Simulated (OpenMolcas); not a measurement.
# Ag²⁺ among point charges: CASSCF and CASPT2 levels and susceptibility

Aim: the splitting of the states of Ag²⁺ in the field of 4 point charges, its lowest levels with spin-orbit coupling and its magnetic susceptibility.

Program: OpenMolcas 26.06. Level of theory: state-averaged CASSCF and CASPT2, spin-orbit coupling by RASSI with atomic mean-field integrals. These are calculated values, not measurements, unless marked.

**1. The atom as given**

- Species: Ag²⁺ (silver, Z = 47, 45 electrons)
- Basis: ANO-RCC-VDZP [6s5p3d1f], 43 functions
- Scalar Hamiltonian: DKH2, point nucleus
- Inactive shells: 1s 2s 2p 3s 3p 3d 4s 4p
- Active space: 9 electrons in 5 orbitals (4d)
- Some configurations of this space: 4d9
- Orbitals: optimised for each spin and parity, averaged over all roots

Outer shells as boxes (Hund's rule):

4d9
```
4d [↑↓][↑↓][↑↓][↑↓][↑ ]
```

The ion sits among 4 point charges of -1 e arranged as a tetrahedron (Td), 1.9 Å from the ion.

The work runs as a chain of OpenMolcas steps in one folder; each step below is one input file. Labels, J, g values, rates, χT and fits are worked out afterwards by a script from the matrices that RASSI stores.

**2. Basis and integrals**

a.inp reads:

```
&GATEWAY
Coord
1

Ag 0.0 0.0 0.0
Basis=ANO-RCC-VDZP
Group=NoSym
NoMove
AngMom=0.0 0.0 0.0
AMFI
XField
4 Angstrom 0
1.096966 1.096966 1.096966 -1.000000
1.096966 -1.096966 -1.096966 -1.000000
-1.096966 1.096966 -1.096966 -1.000000
-1.096966 -1.096966 1.096966 -1.000000
&SEWARD
```

Run with:

```
> OMP_NUM_THREADS=1 MOLCAS_MEM=1689 MOLCAS_PROJECT=a pymolcas a.inp > a.log
```

Output:

```text
Basis set label: AG.ANO-RCC...6S5P3D1F.

      Electronic valence basis set:
      ------------------
      Associated Effective Charge  47.000000 au
      Associated Actual Charge     47.000000 au
      Nuclear Model: Point charge

      Shell  nPrim  nBasis  Cartesian Spherical Contaminant
         s      21       6        X
         p      18       5        X
         d      13       3                 X
         f       6       1                 X
                  Relativistic Douglas-Kroll-Hess integrals:
                    - DKH order of Hamiltonian: 2
                    - DKH order of Properties : 0
                  Atomic mean-field integrals
```

**3. CASSCF: doublets, 5 roots**

a.inp reads:

```
&RASSCF
FileOrb=start.orb
Symmetry=1
Spin=2
nActEl=9 0 0
Inactive=18
Ras2=5
CIRoot=5 5 1
SDav=5
CIMx=300
Iter=120 100
PrWF=0.3
OrbListing=Nothing
MaxOrb=0
>>> COPY $Project.JobIph JOB001
```

Run with:

```
> OMP_NUM_THREADS=1 MOLCAS_MEM=1689 MOLCAS_PROJECT=a pymolcas a.inp > a.log
```

start.orb holds the contracted functions of the basis, ordered by shell, or the orbitals of the step before.

Output:

```text
Wave function specifications:
      -----------------------------

      Number of closed shell electrons          36
      Number of electrons in active shells       9
      Max number of holes in RAS1 space          0
      Max nr of electrons in RAS3 space          0
      Number of inactive orbitals               18
      Number of active orbitals                  5
      Number of secondary orbitals              20
      Spin quantum number                      0.5
      State symmetry                             1
Orbital specifications:
      -----------------------

      Symmetry species                           1
                                                 a
      Frozen orbitals                            0
      Inactive orbitals                         18
      Active orbitals                            5
      RAS1 orbitals                              0
      RAS2 orbitals                              5
      RAS3 orbitals                              0
      Secondary orbitals                        20
      Deleted orbitals                           0
      Number of basis functions                 43
      Number of CSFs                             5
      Number of root(s) required                 5
      Iter CI   SX   CI       RASSCF       Energy    max ROT     max BLB   max BLB  Level Ln srch  Step   QN
          iter iter root      energy       change     param      element    value   shift minimum  type update
 Nr of preliminary CI iterations:   1
      Total energies have been shifted. Add                -5000.00 au
        1   1    7    0  -313.06452919    0.00E+00  -7.05E-02   19  32 1  2.75E-01*  0.00   0.00    SX    NO
        2   1    7    0  -313.11864660   -5.41E-02*  3.83E-02   16  29 1  1.39E-01*  0.00   0.00    SX    NO
        3   1    7    0  -313.13209065   -1.34E-02*  2.49E-02   19  32 1  9.08E-02*  0.00   0.00    SX    NO
        4   1    7    0  -313.13730982   -5.22E-03*  1.63E-02   23  36 1 -5.77E-02*  0.00   0.00    SX    NO
        5   1    7    0  -313.13941621   -2.11E-03*  6.34E-03   21  34 1  3.89E-02*  0.00   0.60    QN   YES
        6   1    6    0  -313.14108222   -1.67E-03* -3.08E-04   21  34 1  1.38E-03*  0.00   1.04    QN   YES
        7   1    5    0  -313.14108506   -2.83E-06* -1.44E-04   20  26 1  2.08E-04*  0.00   1.10    QN   YES
        8   1    5    0  -313.14108518   -1.21E-07*  4.71E-05   19  28 1  5.18E-05   0.00   1.30    QN   YES
        9   1    4    0  -313.14108519   -9.39E-09   9.55E-07   19  32 1 -5.11E-06   0.00   1.02    QN   YES
      Convergence after  9 iterations
       10   1    4    0  -313.14108519   -1.00E-11   9.55E-07   22  35 1 -4.57E-07   0.00   1.02    QN   YES
      Natural orbitals and occupation numbers for root  1
      sym 1:   2.000000   1.000000   2.000000   2.000000   2.000000
      Natural orbitals and occupation numbers for root  2
      sym 1:   2.000000   1.000000   2.000000   2.000000   2.000000
      Natural orbitals and occupation numbers for root  3
      sym 1:   1.000000   2.000000   2.000000   2.000000   2.000000
::    RASSCF root number  1 Total energy:  -5313.14468772
::    RASSCF root number  2 Total energy:  -5313.14468772
::    RASSCF root number  3 Total energy:  -5313.14468772
::    RASSCF root number  4 Total energy:  -5313.13568139
::    RASSCF root number  5 Total energy:  -5313.13568139
```

**4. State interaction with spin-orbit coupling**

a.inp reads:

```
&RASSI
NrOfJobIphs=1 5
1 2 3 4 5
IphNames
JOB001
EJob
SpinOrbit
DIPRint=1.0
SOCoupling=1000.0
Subsets=2
Property=9
'ANGMOM' 1 'ANGMOM' 2 'ANGMOM' 3 'MLTPL  1' 1 'MLTPL  1' 2 'MLTPL  1' 3
'AMFI' 1 'AMFI' 2 'AMFI' 3
SOProperty=3
'ANGMOM' 1 'ANGMOM' 2 'ANGMOM' 3
```

Output:

```text
SPIN-FREE ENERGIES:
  (Shifted by EMIN (a.u.) =      -5313.1446877175)

 SF State       Relative EMIN(au)   Rel lowest level(eV)    D:o, cm**(-1)      L_eff

     1             0.0000000000        0.0000000000              0.0000         2.0
     2             0.0000000000        0.0000000000              0.0000         2.0
     3             0.0000000000        0.0000000000              0.0000         2.0
     4             0.0090063298        0.2450747201           1976.6609         2.0
     5             0.0090063298        0.2450747201           1976.6609         2.0
     Dipole printing threshold changed to   1.00000000E+00

++ Dipole transition strengths (spin-free states):
   -----------------------------------------------
     for osc. strength at least  1.00000000E+00

  ( Max oscillator strength is only    1.0486661446969847E-006 )
--
Eigenvalues of complex Hamiltonian:
   -----------------------------------
  (Shifted by EMIN (a.u.) =      -5313.1446877175)

 SO State       Relative EMIN(au)   Rel lowest level(eV)    D:o, cm**(-1)     J-value

     1            -0.0083665705        0.0000000000              0.0000         2.0
     2            -0.0083665705        0.0000000000              0.0000         2.0
     3            -0.0038890524        0.1218394744            982.7016         2.2
     4            -0.0038890524        0.1218394744            982.7016         1.8
     5            -0.0038890524        0.1218394744            982.7016         1.6
     6            -0.0038890524        0.1218394744            982.7016         2.1
     7             0.0170786675        0.6924001997           5584.5842         1.2
     8             0.0170786675        0.6924001997           5584.5842         1.2
     9             0.0170786675        0.6924001997           5584.5842         1.2
    10             0.0170786675        0.6924001997           5584.5842         1.2
Weights of the five most important spin-orbit-free states for each spin-orbit state.

 SO State  Total energy (au)           Spin-free states, spin, and weights
 -------------------------------------------------------------------------------------------------------
    1        -0.008367       2 0.5  0.3333    3 0.5  0.3333    1 0.5  0.3333    5 0.5  0.0000    4 0.5  0.0000
    2        -0.008367       2 0.5  0.3333    3 0.5  0.3333    1 0.5  0.3333    5 0.5  0.0000    4 0.5  0.0000
    3        -0.003889       2 0.5  0.3319    5 0.5  0.3019    1 0.5  0.1929    3 0.5  0.0902    4 0.5  0.0831
    4        -0.003889       3 0.5  0.3393    4 0.5  0.2518    1 0.5  0.1923    5 0.5  0.1332    2 0.5  0.0835
    5        -0.003889       3 0.5  0.3194    4 0.5  0.3059    1 0.5  0.1922    2 0.5  0.1034    5 0.5  0.0791
    6        -0.003889       2 0.5  0.3012    5 0.5  0.2558    1 0.5  0.2427    4 0.5  0.1291    3 0.5  0.0711
    7         0.017079       5 0.5  0.3127    4 0.5  0.3023    3 0.5  0.1659    2 0.5  0.1563    1 0.5  0.0627
    8         0.017079       5 0.5  0.3117    4 0.5  0.3033    3 0.5  0.1653    2 0.5  0.1603    1 0.5  0.0594
    9         0.017079       4 0.5  0.3127    5 0.5  0.3023    1 0.5  0.1939    2 0.5  0.1003    3 0.5  0.0907
   10         0.017079       4 0.5  0.3117    5 0.5  0.3033    1 0.5  0.1973    2 0.5  0.0963    3 0.5  0.0914
 -------------------------------------------------------------------------------------------------------
```

These steps took 1.5 s in all on 1 thread of Arm Neoverse V2, shared host.

Spin-free states, with their symmetry labels:

```csv
state,degeneracy,E (cm-1),free-ion L (%)
2T2,3,0,D (100)
2E,2,1977,D (100)
```

With spin-orbit coupling:

```tsv
E (cm-1)	Degeneracy	Label	2S+1	g
0.0	2	Γ7	2	1.99 1.99 1.99
982.7	4	Γ8	2	
5585	4	Γ8	2
```

Principal g values are given for doublets only; a zero marks a field direction without first-order Zeeman splitting.

Powder χT (cm³ K/mol): 0.38 at 2 K, 0.38 at 5 K, 0.39 at 10 K, 0.41 at 20 K, 0.46 at 50 K, 0.55 at 100 K, 0.64 at 150 K, 0.73 at 200 K, 0.81 at 250 K, 0.90 at 300 K.

A ligand-field fit to the states below 45000 cm-1 gives 10Dq = -1977 cm-1, the gap between the two states.

**5. CASPT2: IPEA 0.25, imaginary shift 0.1 (closed shells correlated: 4s 4p)**

a.inp reads:

```
>>> COPY JOB001 $Project.JobIph
&CASPT2
Multistate=5 1 2 3 4 5
NoMult
Frozen=14
IPEA=0.25
Imaginary=0.1
MaxIter=60
WThr=0.0 0.3 0.05
PrWF=0.5
NoMix
```

Run with:

```
> OMP_NUM_THREADS=1 MOLCAS_MEM=1689 MOLCAS_PROJECT=a pymolcas a.inp > a.log
```

Output:

```text
Orbital specifications:
      -----------------------

      Symmetry species                           1
                                                 a
      Frozen orbitals                           14
      Inactive orbitals                          4
      Active orbitals                            5
      Secondary orbitals                        20
      Deleted orbitals                           0
      Number of basis functions                 43
Type of calculation                        SS-CASPT2
      Fock operator                              state-specific
      IPEA shift                                 0.25
      Real shift                                 0.00
      Imaginary shift                            0.10
      The input orbitals will be transformed to quasi-canonical
Reference energy:       -5313.1446877175
      E2 (Non-variational):      -0.3396783171
      Shift correction:          -0.0001334039
      E2 (Variational):          -0.3398117210
      Total energy:           -5313.4844994385
      Residual norm:              0.0000001393
      Reference weight:           0.94012
      Contributions to the CASPT2 correlation energy
      Active & Virtual Only:         -0.1924695068
      One Inactive Excited:          -0.1100820894
      Two Inactive Excited:          -0.0371267209
Reference energy:       -5313.1446877175
      E2 (Non-variational):      -0.3397391157
      Shift correction:          -0.0001326688
      E2 (Variational):          -0.3398717845
      Total energy:           -5313.4845595020
      Residual norm:              0.0000001569
      Reference weight:           0.94012
      Contributions to the CASPT2 correlation energy
      Active & Virtual Only:         -0.1924647403
      One Inactive Excited:          -0.1101507494
      Two Inactive Excited:          -0.0371236259
::    CASPT2 Root  1     Total energy:  -5313.48449944
::    CASPT2 Root  2     Total energy:  -5313.48455950
::    CASPT2 Root  3     Total energy:  -5313.48456545
::    CASPT2 Root  4     Total energy:  -5313.47450005
::    CASPT2 Root  5     Total energy:  -5313.47455027
```

This run took 0.57 s in all on 1 thread of Arm Neoverse V2, shared host.

SS-CASPT2: lowest energy less the reference's lowest, -0.3399 hartree; reference weights 0.940 to 0.941.

Spin-free states, with their symmetry labels:

```csv
state,degeneracy,E (cm-1),free-ion L (%)
2T2,3,0,D (100)
2E,2,2198,D (100)
```

With spin-orbit coupling:

```csv
E (cm-1),Degeneracy,Label,2S+1,g
0,2,Γ7,2,1.99 1.99 1.99
1070,4,Γ8,2,
5720,4,Γ8,2,
```

Powder χT (cm³ K/mol): 0.38 at 2 K, 0.38 at 5 K, 0.39 at 10 K, 0.41 at 20 K, 0.45 at 50 K, 0.54 at 100 K, 0.62 at 150 K, 0.70 at 200 K, 0.78 at 250 K, 0.86 at 300 K.

A ligand-field fit to the states below 45000 cm-1 gives 10Dq = -2198 cm-1, the gap between the two states.

**6. The methods side by side**

A. CASSCF
B. SS-CASPT2, IPEA 0.25, imaginary shift 0.1 (closed shells correlated: 4s 4p)

```csv
method,ground state,first state of that spin (cm-1),first gap with spin-orbit (cm-1),χT at 300 K
A,2T2,2E 1977,982.7,0.90
B,2T2,2E 2198,1065.5,0.86
```

**7. Summary of results**

| quantity | value |
| --- | --- |
| method | SS-CASPT2, IPEA 0.25, imaginary shift 0.1 (closed shells correlated: 4s 4p) |
| spin-free ground state | 2T2, 3-fold in its orbital part |
| first state of the same spin within the active space | 2E at 2200 cm⁻¹ |
| lowest level | 2-fold Γ7, g = 1.99, 1.99, 1.99 |
| next level | 1065.5 cm⁻¹ |
| χT at 300 K | 0.86 cm³ K/mol |
| effective moment at 300 K | 2.62 μB |

Cost by method:

```csv
method,time of its own steps,time with the reference
A. CASSCF,1.5 s,1.5 s
"B. SS-CASPT2, IPEA 0.25, imaginary shift 0.1, +4s 4p",0.57 s,2.1 s
```

Times are of one thread on a shared host.

**Reading.** The spin-free ground state (2T2) comes to 100 % from free-ion D terms and keeps the highest spin of the shell. χT at 300 K is 0.86, against 0.38 cm³ K/mol for the spin alone, so orbital moment adds to it. A ligand-field fit to the states below 45000 cm-1 gives 10Dq = -2198 cm-1, the gap between the two states. CASPT2 does not keep the components of a term degenerate, and the means are used. The field of point charges can differ much from that of real complexes. Point charges carry no covalency, so the field is a model and not that of real ligands.
